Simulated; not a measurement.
# ReBiTe: one candidate of a structure search, part 2 of 4

The task: take a trial cell of ReBiTe to zero force and stress.

DFT PBE, scalar-relativistic, plane waves, PAW. Earlier steps stand in the parts before.

## 3. Rough relaxation on the coarse mesh

The input, input.yaml:

```yaml
crystal:
  lattice:
    - [4.29123119, 0.0, 0.0]
    - [-2.14561506, 3.71631478, 0.0]
    - [0.0, 0.0, 18.0]
  atoms:
    - { symbol: Re, position: [0.66666667, 0.33333333, 0.5842232] }
    - { symbol: Bi, position: [0.0, 0.0, 0.49657967] }
    - { symbol: Te, position: [0.33333333, 0.66666667, 0.4157768] }
  periodic: [true, true, false]
basis:
  ecutwfc: 420
kpoints:
  mp_grid: { grid: [6, 6, 1] }
hamiltonian:
  xc: pbe
scf:
  occupations: { method: gaussian, width: 0.1 }
  lower_state_search: "off"
output:
  forces: true
  stress: true
  eigenvalues: true
relax:
  adjacent_minimum: "off"
  f_tol: 0.04
  max_steps: 70
  cell: { stress_2d_tol: 0.16 }
```

The run is started by

```sh
$ dft run input.yaml --threads 1 --pin off --max-ram 2560MiB --backend cpu --events-out ev --progress --plain --runs-dir out
```

The log of the run:

```text
Warning: crystal.periodic: the lattice vector that does not repeat stood 0.000° off the slab's normal, 18.000 Å along it as the deck builds it. The run solves the slab on a vector along the normal, 29.864 Å long, with every atom where it was (on the deck's vector they left 14.97 Å outside them, and the widest stretch free of ions among them is 1.58 Å). A fractional position that the run reports is one of the run's cell, which starts as this one, and not of the deck's: it goes into a deck with that cell's vectors. The slab on that cell runs as it stands in a deck that lists each atom with its symbol and moment, types crystal.periodic and leaves out crystal.checkpoint, crystal.saddle_side, crystal.structure_sha256, crystal.space_group, crystal.setting, crystal.reduce_to_primitive, crystal.supercell, crystal.defects and each atom's wyckoff. Where those keys changed the vectors of the plane, lay the indices of each lattice_plane and lattice_line anew on these rows. Along the normal they count this vector already. An outside_sphere can name other atoms there (type this run's as sites). In the order of the run's atom list the slab is: crystal.lattice: [[4.29123119, 0.0, 0.0], [-2.14561506, 3.71631478, 0.0], [0.0, -0.0, 29.864070400000003]]; position: [0.66666667, 0.3333333299999999, 0.3521294136783176]; position: [0.0, 0.0, 0.2993039441803619]; position: [0.3333333299999999, 0.6666666699999999, 0.25060155229208136];
Warning: the atoms were moved onto the symmetric positions of the space group found under crystal.symmetry.tolerance 1.0e-5 (fractional; no operation is sought that the atoms, as they stand in a round, miss by more than twice it, and no atom is moved by as much as it), and the run uses the moved positions. Before a round's move an operation carried an atom to 4.29e-8 Å from where it should land, the largest such distance. Atom 0 (counting from 0) moved farthest, by 2.48e-8 Å; the longest move in fractions of the cell, of whichever atom, is 4.7e-4 of the tolerance, in 1 round. To run the atoms as typed, lower crystal.symmetry.tolerance until the operations that they miss are no longer found, or set crystal.symmetry.detect: false (a key that needs symmetry detection or time reversal refuses this as the deck is read). The cell that the run holds for the slab and the positions used, fractions of it, in the order of the run's atom list, to be typed as slab_cell_height_set says: crystal.lattice: [[4.291230933626403, -3.0888239420433394e-7, 0.0], [-2.1456151993132018, 3.7163151564672767, 0.0], [0.0, 0.0, 29.864070400000003]]; position: [0.6666666666666666, 0.33333333333333326, 0.3521294136783176]; position: [0.0, 0.0, 0.2993039441803619]; position: [0.3333333333333333, 0.6666666666666666, 0.25060155229208136]; The lattice was moved too: crystal.lattice misses the space group found at crystal.symmetry.tolerance 1.0e-5 in a digit that the deck types, which is why this is a warning: making the lattice exact moves one of its numbers by a whole unit of that number's last typed decimal, or more. The operation that it misses by the most changes a squared length by the fraction 3.51e-7. The run uses the lattice that is a stretch of the typed one, with no rotation, onto the one that keeps every operation to a double's rounding (on a very oblique basis the stretch itself rounds by more); the deck's lattice vector that moved farthest moved by 4.01e-7 Å. To run the lattice as typed, set crystal.symmetry.tolerance under 6.29e-8, the least fraction by which an operation that the lattice misses changes a squared length (the same key also sets how far an atom may lie from its image, so lowering it can lose operations that the atoms keep only within it), or set crystal.symmetry.detect: false, as for the atoms. crystal.lattice made exact, in Å and degrees: [[4.291230933626403, -3.0888239420433394e-7, 0.0], [-2.1456151993132018, 3.7163151564672767, 0.0], [0.0, 0.0, 29.864070400000003]]. It is of the cell that the run set for the slab: pasted over the deck's crystal.lattice together with the atoms' positions on it (this notice's atoms.positions_frac where the atoms moved, else slab_cell_height_set's deck.positions_frac) it runs the same cell (given as lengths and angles, that cell in the form's own orientation, a rigid turn of the misfit's size from the one run here, for which a checkpoint.post_process_only pass over this run's state can be refused: where this run relaxes nothing, give such a pass this deck's own crystal.lattice, as typed; behind a relaxation, as crystal.lattice, the state's own cell, identity.cell in its checkpoint.json), and a matrix so pasted ends this notice, except on a very skew basis of the lattice, where the rounding of the pasted numbers themselves can read as a misfit: the cell is then moved again, and that move is told again. The lattice as run is in this notice's lattice.as_run_ang field (Run.prep()["deck_notices"] in Python, the deck_notice line of an events file, deck_notices of dft run --dry-run=json, or deck_notices in record.json in the deck's checkpoint.write directory).
Warning: RAYON_NUM_THREADS=1 ignored (pool sized by the plan → 1); use --threads N
crystal.periodic: the lattice vector that does not repeat stood 0.000° off the slab's normal, 18.000 Å along it as the deck builds it. The run solves the slab on a vector along the normal, 29.864 Å long, with every atom where it was (on the deck's vector they left 14.97 Å outside them, and the widest stretch free of ions among them is 1.58 Å). A fractional position that the run reports is one of the run's cell, which starts as this one, and not of the deck's: it goes into a deck with that cell's vectors. The slab on that cell runs as it stands in a deck that lists each atom with its symbol and moment, types crystal.periodic and leaves out crystal.checkpoint, crystal.saddle_side, crystal.structure_sha256, crystal.space_group, crystal.setting, crystal.reduce_to_primitive, crystal.supercell, crystal.defects and each atom's wyckoff. Where those keys changed the vectors of the plane, lay the indices of each lattice_plane and lattice_line anew on these rows. Along the normal they count this vector already. An outside_sphere can name other atoms there (type this run's as sites). In the order of the run's atom list the slab is: crystal.lattice: [[4.29123119, 0.0, 0.0], [-2.14561506, 3.71631478, 0.0], [0.0, -0.0, 29.864070400000003]]; position: [0.66666667, 0.3333333299999999, 0.3521294136783176]; position: [0.0, 0.0, 0.2993039441803619]; position: [0.3333333299999999, 0.6666666699999999, 0.25060155229208136];
Engine: dft, aarch64-unknown-linux-gnu
Pseudopotentials: kind: paw
Pseudopotential: Re, paw, valence charge 15, recommended cutoff 420 eV (normal), Re.paw
Pseudopotential: Bi, paw, valence charge 15, recommended cutoff 420 eV (normal), Bi.paw
Pseudopotential: Te, paw, valence charge 16, recommended cutoff 420 eV (normal), Te.paw
Functional definition: PBE
  parameter kappa = 0.804
  parameter beta = 0.06672455060314922
  exchange = pbe_x(kappa = kappa, mu = beta*pi^2/3)
  correlation = pbe_c(beta = beta)
Crystal: 3 atoms, lattice volume = 476.259 Å³
Basis set: ecut = 420 eV, 9297 PW (Γ), exchange–correlation on 60×60×400 points (8 copies of the dense FFT grid, shifted against one another)
Bands: 28, of which v1, the nominal top of the filled ones, is band 23 counted from 1 (22 counted from 0)
Symmetry: 6 space group operations
Space group: P3m1 (ITA 156), of the structure as read, at distance tolerance 7.8e-5 Å
k-points: 7 of 36 (time reversal used)
Non-local potential: Re, projectors of the file, l = 0: 3, l = 1: 2, l = 2: 2, l = 3: 1
Non-local potential: Bi, projectors of the file, l = 0: 2, l = 1: 2, l = 2: 2, l = 3: 2
Non-local potential: Te, projectors of the file, l = 0: 2, l = 1: 2, l = 2: 2, l = 3: 2
PAW form: soft (Blöchl's): semilocal exchange-correlation on the pseudo side does not see the compensation charge
PAW one-centre angular grid: Re, 590 points (default); XC on 64 Gauss nodes
PAW one-centre angular grid: Bi, 590 points (default); XC on 64 Gauss nodes
PAW one-centre angular grid: Te, 590 points (default); XC on 64 Gauss nodes
Initial density: superposition of atomic densities (neutral atoms: chi_scale 0, normalization atom), corrected by the library's trained network
Initial wavefunctions: pseudopotential atomic-orbital guess
Functional: x = pbe(κ = 0.804, μ = 0.2195149727645171), c = pbe(β = 0.06672455060314922)
SCF iter   1: F=—  HF=-30236.913600 eV  |F-HF|=—  |Δ(HF+E_count)|=         —  Δρ=2.09e-3  dr2=2.04e-1  ethr=1.77e-3  ⟨swp⟩=13.1  Hψ=1389  notcnv=0
preconditioner: auto → LDOS  [metal: Δε(μ)=0.071 eV  Ē_g=5.460 eV  σ=0.100 eV  W_gap=0.38  n_scr=58 (ndim 8)  ℏωp=7.2 eV  f_vac=0.757  D(μ)=11.17/eV (n_scr^D=84)  β→1.0]
SCF iter   2: F=—  HF=-30236.908063 eV  |F-HF|=—  |Δ(HF+E_count)|=   5.54e-3  Δρ=1.18e-3  dr2=7.24e-3  ethr=4.44e-4  ⟨swp⟩=2.3  Hψ=291  notcnv=0
SCF iter   3: F=—  HF=-30236.909053 eV  |F-HF|=—  |Δ(HF+E_count)|=   9.91e-4  Δρ=1.67e-3  dr2=1.79e-2  ethr=1.57e-5  ⟨swp⟩=3.1  Hψ=409  notcnv=0
SCF iter   4: F=—  HF=-30236.908055 eV  |F-HF|=—  |Δ(HF+E_count)|=   9.98e-4  Δρ=1.12e-3  dr2=6.59e-3  ethr=1.57e-5  ⟨swp⟩=2.0  Hψ=340  notcnv=0
SCF iter   5: F=—  HF=-30236.907385 eV  |F-HF|=—  |Δ(HF+E_count)|=   6.70e-4  Δρ=8.53e-5  dr2=1.61e-4  ethr=1.43e-5  ⟨swp⟩=2.0  Hψ=216  notcnv=0
SCF iter   6: F=—  HF=-30236.907381 eV  |F-HF|=—  |Δ(HF+E_count)|=   3.71e-6  Δρ=2.94e-5  dr2=5.96e-6  ethr=3.50e-7  ⟨swp⟩=2.6  Hψ=292  notcnv=0
SCF iter   7: F=—  HF=-30236.907057 eV  |F-HF|=—  |Δ(HF+E_count)|=   3.24e-4  Δρ=7.88e-6  dr2=6.19e-7  ethr=1.30e-8  ⟨swp⟩=3.3  Hψ=394  notcnv=0
SCF iter   8: F=-30236.907058 eV  HF=-30236.907058 eV  |F-HF|=2.82e-8  |Δ(HF+E_count)|=   3.97e-7  Δρ=2.38e-6  dr2=5.59e-8  ethr=2.17e-10  ⟨swp⟩=12.4  Hψ=1158  notcnv=0
SCF 1 converged in 8 iterations: F = -30236.907058 eV  dr2 = 5.59e-8
relax step   1: F+E_penalty+E_count = -30236.90705788 eV  Δ(F+E_penalty+E_count) = +0.000e0 eV  max|allowed force component| = 2.932e0 eV/Å  Δτ_max = 0.0000 Å  P = +0.116 N/m  Ω = 476.259 Å³  fix = [c, alpha, beta]  reactions: c +0.000 N/m  (8 SCF iters, dr2 threshold 1.00e-7 eV, accepted)
Crystal: 3 atoms, lattice volume = 475.371 Å³
Basis set: ecut = 420 eV, 9273 PW (Γ), exchange–correlation on 60×60×400 points (8 copies of the dense FFT grid, shifted against one another)
Initial density: handed on by an earlier stage of this run
Initial wavefunctions: those handed on with the density
iter 1 solved again at ethr=2.03e-3 eV; its pass at ethr=3.10e-3 eV (dr2=9.32e-1 eV) is discarded
SCF iter   1: F=—  HF=-30237.628043 eV  |F-HF|=—  |Δ(HF+E_count)|=         —  Δρ=6.29e-3  dr2=9.43e-1  ethr=2.03e-3  ⟨swp⟩=1.1  Hψ=1274  notcnv=0
preconditioner: auto → LDOS  [metal: Δε(μ)=0.023 eV  Ē_g=5.267 eV  σ=0.100 eV  W_gap=0.13  n_scr=58 (ndim 8)  ℏωp=7.2 eV  f_vac=0.752  D(μ)=12.15/eV (n_scr^D=98)  β→1.0]
SCF iter   2: F=—  HF=-30237.669945 eV  |F-HF|=—  |Δ(HF+E_count)|=   4.19e-2  Δρ=1.28e-2  dr2=7.53e-1  ethr=2.03e-3  ⟨swp⟩=2.7  Hψ=290  notcnv=0
SCF iter   3: F=—  HF=-30237.596070 eV  |F-HF|=—  |Δ(HF+E_count)|=   7.39e-2  Δρ=5.80e-3  dr2=2.43e-1  ethr=1.64e-3  ⟨swp⟩=2.0  Hψ=224  notcnv=0
SCF iter   4: F=—  HF=-30237.578864 eV  |F-HF|=—  |Δ(HF+E_count)|=   1.72e-2  Δρ=8.29e-4  dr2=7.21e-3  ethr=5.29e-4  ⟨swp⟩=2.0  Hψ=275  notcnv=0
SCF iter   5: F=—  HF=-30237.578131 eV  |F-HF|=—  |Δ(HF+E_count)|=   7.34e-4  Δρ=2.60e-4  dr2=1.45e-3  ethr=1.57e-5  ⟨swp⟩=2.1  Hψ=299  notcnv=0
SCF iter   6: F=—  HF=-30237.578149 eV  |F-HF|=—  |Δ(HF+E_count)|=   1.86e-5  Δρ=8.99e-5  dr2=7.51e-5  ethr=3.14e-6  ⟨swp⟩=1.4  Hψ=240  notcnv=0
SCF iter   7: F=—  HF=-30237.577830 eV  |F-HF|=—  |Δ(HF+E_count)|=   3.20e-4  Δρ=2.89e-5  dr2=5.63e-6  ethr=1.63e-7  ⟨swp⟩=3.0  Hψ=336  notcnv=0
SCF iter   8: F=—  HF=-30237.577831 eV  |F-HF|=—  |Δ(HF+E_count)|=   1.38e-6  Δρ=9.69e-6  dr2=7.00e-7  ethr=1.22e-8  ⟨swp⟩=3.0  Hψ=419  notcnv=0
SCF iter   9: F=-30237.577831 eV  HF=-30237.577831 eV  |F-HF|=2.90e-8  |Δ(HF+E_count)|=   1.55e-7  Δρ=3.45e-6  dr2=8.63e-8  ethr=6.52e-10  ⟨swp⟩=11.4  Hψ=1097  notcnv=0
SCF 2 converged in 9 iterations: F = -30237.577831 eV  dr2 = 8.63e-8
relax step   2: F+E_penalty+E_count = -30237.57783112 eV  Δ(F+E_penalty+E_count) = -6.708e-1 eV  max|allowed force component| = 9.782e-1 eV/Å  Δτ_max = 0.1950 Å  P = -2.577 N/m  Ω = 475.371 Å³  energy of the carried Pulay correction = +4.667e-5 eV  fix = [c, alpha, beta]  reactions: c -0.000 N/m  (9 SCF iters, dr2 threshold 3.00e-7 eV, accepted)
Crystal: 3 atoms, lattice volume = 433.388 Å³
Basis set: ecut = 420 eV, 8403 PW (Γ), exchange–correlation on 60×60×400 points (8 copies of the dense FFT grid, shifted against one another)
iter 1 solved again at ethr=2.76e-3 eV; its pass at ethr=3.10e-3 eV (dr2=1.27e0 eV) is discarded
SCF iter   1: F=—  HF=-30238.076458 eV  |F-HF|=—  |Δ(HF+E_count)|=         —  Δρ=6.98e-3  dr2=1.28e0  ethr=2.76e-3  ⟨swp⟩=1.0  Hψ=1581  notcnv=0
preconditioner: auto → LDOS  [metal: Δε(μ)=0.053 eV  Ē_g=5.424 eV  σ=0.100 eV  W_gap=0.29  n_scr=46 (ndim 8)  ℏωp=7.6 eV  f_vac=0.741  D(μ)=7.50/eV (n_scr^D=16)  β→1.0]
SCF iter   2: F=—  HF=-30238.046404 eV  |F-HF|=—  |Δ(HF+E_count)|=   3.01e-2  Δρ=5.86e-3  dr2=1.74e-1  ethr=2.76e-3  ⟨swp⟩=2.1  Hψ=265  notcnv=0
SCF iter   3: F=—  HF=-30238.033161 eV  |F-HF|=—  |Δ(HF+E_count)|=   1.32e-2  Δρ=2.43e-3  dr2=8.89e-2  ethr=3.79e-4  ⟨swp⟩=2.7  Hψ=339  notcnv=0
SCF iter   4: F=—  HF=-30238.029544 eV  |F-HF|=—  |Δ(HF+E_count)|=   3.62e-3  Δρ=9.74e-4  dr2=2.99e-2  ethr=1.93e-4  ⟨swp⟩=1.1  Hψ=213  notcnv=0
SCF iter   5: F=—  HF=-30238.028845 eV  |F-HF|=—  |Δ(HF+E_count)|=   6.98e-4  Δρ=2.98e-4  dr2=2.55e-3  ethr=6.51e-5  ⟨swp⟩=1.4  Hψ=221  notcnv=0
SCF iter   6: F=—  HF=-30238.028895 eV  |F-HF|=—  |Δ(HF+E_count)|=   4.95e-5  Δρ=5.39e-5  dr2=6.94e-5  ethr=5.54e-6  ⟨swp⟩=2.1  Hψ=246  notcnv=0
SCF iter   7: F=—  HF=-30238.028608 eV  |F-HF|=—  |Δ(HF+E_count)|=   2.87e-4  Δρ=3.63e-5  dr2=8.22e-6  ethr=1.51e-7  ⟨swp⟩=2.9  Hψ=350  notcnv=0
SCF iter   8: F=—  HF=-30238.028610 eV  |F-HF|=—  |Δ(HF+E_count)|=   2.12e-6  Δρ=1.66e-5  dr2=8.01e-6  ethr=1.79e-8  ⟨swp⟩=3.3  Hψ=402  notcnv=0
SCF iter   9: F=—  HF=-30238.028610 eV  |F-HF|=—  |Δ(HF+E_count)|=   8.75e-9  Δρ=4.08e-6  dr2=3.35e-7  ethr=1.74e-8  ⟨swp⟩=2.0  Hψ=236  notcnv=0
SCF iter  10: F=-30238.028610 eV  HF=-30238.028610 eV  |F-HF|=7.84e-8  |Δ(HF+E_count)|=   1.72e-7  Δρ=2.59e-6  dr2=9.96e-8  ethr=6.52e-10  ⟨swp⟩=10.6  Hψ=1063  notcnv=0
SCF 3 converged in 10 iterations: F = -30238.028610 eV  dr2 = 9.96e-8
relax step   3: F+E_penalty+E_count = -30238.02860973 eV  Δ(F+E_penalty+E_count) = -4.508e-1 eV  max|allowed force component| = 1.069e0 eV/Å  Δτ_max = 0.1941 Å  P = -2.748 N/m  Ω = 433.388 Å³  energy of the carried Pulay correction = +2.356e-3 eV  fix = [c, alpha, beta]  reactions: c -0.000 N/m  (10 SCF iters, dr2 threshold 3.00e-7 eV, accepted)
[... 13 lines left out ...]
relax step   4: F+E_penalty+E_count = -30238.63632989 eV  Δ(F+E_penalty+E_count) = -6.077e-1 eV  max|allowed force component| = 9.416e-1 eV/Å  Δτ_max = 0.1949 Å  P = -5.381 N/m  Ω = 399.464 Å³  energy of the carried Pulay correction = +4.384e-3 eV  fix = [c, alpha, beta]  reactions: c -0.000 N/m  (9 SCF iters, dr2 threshold 3.00e-7 eV, accepted)
Crystal: 3 atoms, lattice volume = 358.980 Å³
Basis set: ecut = 420 eV, 7083 PW (Γ), exchange–correlation on 60×60×400 points (8 copies of the dense FFT grid, shifted against one another)
SCF iter   1: F=—  HF=-30239.402178 eV  |F-HF|=—  |Δ(HF+E_count)|=         —  Δρ=8.86e-3  dr2=2.66e0  ethr=3.10e-3  ⟨swp⟩=13.9  Hψ=1308  notcnv=0
preconditioner: auto → LDOS  [insulator: Δε(μ)=0.273 eV  Ē_g=5.682 eV  σ=0.100 eV  W_gap=0.61  n_scr=18 (ndim 8)  ℏωp=8.3 eV  f_vac=0.714  D(μ)=6.98/eV (n_scr^D=16)  ε∞_Penn≈3.1  β→1.0]
SCF iter   2: F=—  HF=-30239.332188 eV  |F-HF|=—  |Δ(HF+E_count)|=   7.00e-2  Δρ=3.06e-3  dr2=2.33e-1  ethr=3.10e-3  ⟨swp⟩=2.0  Hψ=281  notcnv=0
SCF iter   3: F=—  HF=-30239.329039 eV  |F-HF|=—  |Δ(HF+E_count)|=   3.15e-3  Δρ=2.43e-3  dr2=4.03e-2  ethr=5.06e-4  ⟨swp⟩=2.7  Hψ=310  notcnv=0  defer=1
SCF iter   4: F=—  HF=-30239.324118 eV  |F-HF|=—  |Δ(HF+E_count)|=   4.92e-3  Δρ=6.86e-4  dr2=8.64e-3  ethr=8.77e-5  ⟨swp⟩=2.3  Hψ=302  notcnv=0  defer=1
SCF iter   5: F=—  HF=-30239.323834 eV  |F-HF|=—  |Δ(HF+E_count)|=   2.83e-4  Δρ=1.40e-4  dr2=2.48e-4  ethr=1.88e-5  ⟨swp⟩=1.9  Hψ=244  notcnv=0  defer=1
SCF iter   6: F=—  HF=-30239.323497 eV  |F-HF|=—  |Δ(HF+E_count)|=   3.37e-4  Δρ=5.48e-5  dr2=3.20e-5  ethr=5.40e-7  ⟨swp⟩=3.3  Hψ=373  notcnv=0  defer=1
SCF iter   7: F=—  HF=-30239.323506 eV  |F-HF|=—  |Δ(HF+E_count)|=   9.09e-6  Δρ=1.96e-5  dr2=3.92e-6  ethr=6.96e-8  ⟨swp⟩=2.7  Hψ=316  notcnv=0  defer=1
SCF iter   8: F=—  HF=-30239.323507 eV  |F-HF|=—  |Δ(HF+E_count)|=   2.59e-7  Δρ=9.21e-6  dr2=4.96e-7  ethr=8.53e-9  ⟨swp⟩=3.3  Hψ=400  notcnv=0  defer=1
SCF iter   9: F=-30239.323507 eV  HF=-30239.323507 eV  |F-HF|=1.36e-8  |Δ(HF+E_count)|=   1.21e-7  Δρ=3.43e-6  dr2=7.14e-8  ethr=6.52e-10  ⟨swp⟩=12.0  Hψ=1148  notcnv=0
SCF 5 converged in 9 iterations: F = -30239.323507 eV  dr2 = 7.14e-8
relax step   5: F+E_penalty+E_count = -30239.32350674 eV  Δ(F+E_penalty+E_count) = -6.872e-1 eV  max|allowed force component| = 8.101e-1 eV/Å  Δτ_max = 0.1980 Å  P = -6.218 N/m  Ω = 358.980 Å³  energy of the carried Pulay correction = +7.021e-3 eV  fix = [c, alpha, beta]  reactions: c -0.000 N/m  (9 SCF iters, dr2 threshold 3.00e-7 eV, accepted)
Step failed. What follows is not a result of the run: it is the report of the last solve that finished, which converged after 9 SCF iterations.
Free energy (F): -30239.323507 eV
Harris-Foulkes:  -30239.323507 eV  (|F-HF|=1.36e-8)
Internal energy: -30239.288691 eV  (E = F + TS)
E sigma→0 (E₀):  -30239.306099 eV
Entropy (-TS):   -0.034816 eV (-11.605 meV/atom)
Fermi energy:    -4.807606 eV
--- Per-component energies (eV) ---
  E_band       = -1289.954344
  E_kinetic    = 1015.065828
  E_local      = -89512.099463  (includes V_loc(G=0)·N_el)
  E_nonlocal   = 305.659042
  E_hartree    = 44127.763538
  E_xc         = -671.380782
  E_vxc        = -542.012161  (∫ρ·V_xc dr)
  E_paw        = -23987.248792  (= ΣΔE_a)
  E_vpaw       = -812.078686  (= ΣTr[D̂ρ^β])
  E_aug_tail   = -0.000280  (compensation charges beyond the density's cutoff)
  E_ewald      = 38482.952217
  E_smearing   = -0.034816  (= −TS)
  E_closure    = -0.000000  (closes the sum)
  Σ components = -30239.323507   (vs F -30239.323507, Δ=0.00e0)
--- Forces (eV/Å), atoms counted from 1 ---
  atom   1  Re     0.00000000     0.00000000     0.81004140
  atom   2  Bi    -0.00000000     0.00000000    -0.69145830
  atom   3  Te    -0.00000000     0.00000000    -0.11864228
  max |Σ_I F_I| component: 5.92e-5 eV/Å
--- 2D stress c σ (N/m, compression-positive) ---
       -6.250368       0.000000       0.000000
        0.000000      -6.250368      -0.000000
        0.000000      -0.000000      -0.000000
  P = ½ c Tr σ = -6.2504 N/m
--- Band table (eV; the first three rows and the last of 7) ---
  k-point 0: bands = ["-84.3337", "-46.2536", "-46.2536", "-46.2179", "-41.5479", "-41.5479", "-41.4582", "-41.4582", "-41.4329", "-27.3491", "-27.3491", "-27.3272", "-27.2980", "-27.2980", "-17.3658", "-15.5828", "-9.3763", "-6.3290", "-6.2938", "-6.2938", "-5.2329", "-5.0513", "-5.0513", "-3.4021", "-3.4021", "-2.3591", "-0.4555", "-0.0655"]
  k-point 1: bands = ["-84.3336", "-46.2618", "-46.2557", "-46.2170", "-41.5479", "-41.5455", "-41.4590", "-41.4584", "-41.4316", "-27.3529", "-27.3394", "-27.3172", "-27.3005", "-27.2884", "-17.0408", "-15.3456", "-8.9662", "-7.1901", "-6.2085", "-6.0289", "-5.6026", "-5.2050", "-5.0807", "-4.4993", "-3.8193", "-2.7662", "-0.9550", "-0.3409"]
  k-point 2: bands = ["-84.3332", "-46.2781", "-46.2600", "-46.2152", "-41.5478", "-41.5408", "-41.4607", "-41.4588", "-41.4291", "-27.3626", "-27.3309", "-27.3245", "-27.2760", "-27.2578", "-16.1805", "-14.8525", "-8.7884", "-8.3210", "-6.8128", "-6.3446", "-5.9182", "-5.5973", "-4.7683", "-4.6775", "-4.4282", "-3.2628", "-1.1971", "-1.0687"]
  k-point 6: bands = ["-84.3329", "-46.2774", "-46.2762", "-46.2139", "-41.5425", "-41.5424", "-41.4606", "-41.4605", "-41.4273", "-27.3475", "-27.3429", "-27.2769", "-27.2758", "-27.2740", "-15.0786", "-14.6931", "-8.6594", "-8.6055", "-8.1776", "-6.9035", "-5.9018", "-5.7397", "-5.5065", "-5.0765", "-4.4812", "-2.7946", "-1.9953", "-1.9291"]
  the weakly bound empty levels are not read free of the cell's end (walk_step)
End of that report.
Error: this geometry's ions and any external_charges that add to its thickness leave 10.36 Å inside the cut of a slab, less than keeps its energies, forces and levels apart from the length of the vector that does not repeat. The run stands on 29.9 Å: of a walk, start a new run from the last geometry that it wrote, on the cell written with it and without its state (checkpoint.read): that run sets the vector longer where half of it is under 11.4 Å longer than that thickness; else type it 33.0 Å high, and each fraction along it times the written length over the new; of a band, list its images (neb.initial_path)
```

Wall time 45 s (1 thread of Arm Neoverse V2, shared host); peak memory 0.57 GiB.

The program stopped on an error.

[end of part 2 of 4]
